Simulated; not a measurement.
# ZrTl: the cost of one run

Method: DFT PBE, scalar-relativistic, plane waves, PAW.

2 further runs of the same task are left out: 2 set aside as unsound or not needed.

### Step 1. The system as given

Symmetry: Fm-3m, No. 225, cubic system. The conventional cell has a = 4.834 Å, b = 4.834 Å, c = 4.834 Å, α = 90.00°, β = 90.00°, γ = 90.00°. Hf (site symmetry m-3m) is surrounded by 6 B at 2.42 Å. Around B (site symmetry m-3m) lie 6 Hf at 2.42 Å.

Coordinates:

```cif
data_structure
_symmetry_space_group_name_H-M 'P 1'
_symmetry_Int_Tables_number 1
_cell_length_a 3.4180
_cell_length_b 3.4180
_cell_length_c 3.4180
_cell_angle_alpha 60.000
_cell_angle_beta 60.000
_cell_angle_gamma 60.000
_cell_volume 28.24
loop_
_atom_site_label
_atom_site_type_symbol
_atom_site_fract_x
_atom_site_fract_y
_atom_site_fract_z
_atom_site_occupancy
Hf1 Hf 0.50000 0.50000 0.50000 1
B1 B 0.00000 0.00000 0.00000 1
```

It is the result of an earlier relaxation at this level (volume 14.12 Å³/atom; gap on the mesh: none (metal)).

### Step 2. Swap B → Tl, Hf → Zr

ZrTl starts from the relaxed positions of HfB, with all lengths scaled by 1.155, a guess from tabulated radii.

### Step 3. Quick check of gap, pressure and forces (ZrTl)

The input, input.yaml:

```yaml
crystal:
  lattice:
    - [0.0, 2.7915986072, 2.7915986072]
    - [2.7915986072, 0.0, 2.7915986072]
    - [2.7915986072, 2.7915986072, 0.0]
  atoms:
    - { symbol: Zr, position: [0.5, 0.5, 0.5] }
    - { symbol: Tl, position: [0.0, 0.0, 0.0] }
basis:
  ecutwfc: 420
kpoints:
  mp_grid: { grid: [6, 6, 6] }
hamiltonian:
  xc: pbe
scf:
  occupations: { method: gaussian, width: 0.1 }
output:
  forces: true
  stress: true
  eigenvalues: true
```

Launch:

```
$ dft run input.yaml --threads 1 --pin off --max-ram 1331MiB --backend cpu --events-out ev --progress --plain --runs-dir out
```

**Question.** How long does this run take on 1 thread of an Arm CPU, shared host, and how much memory does it need?

About 1.7 s, with a peak of 0.33 GiB.
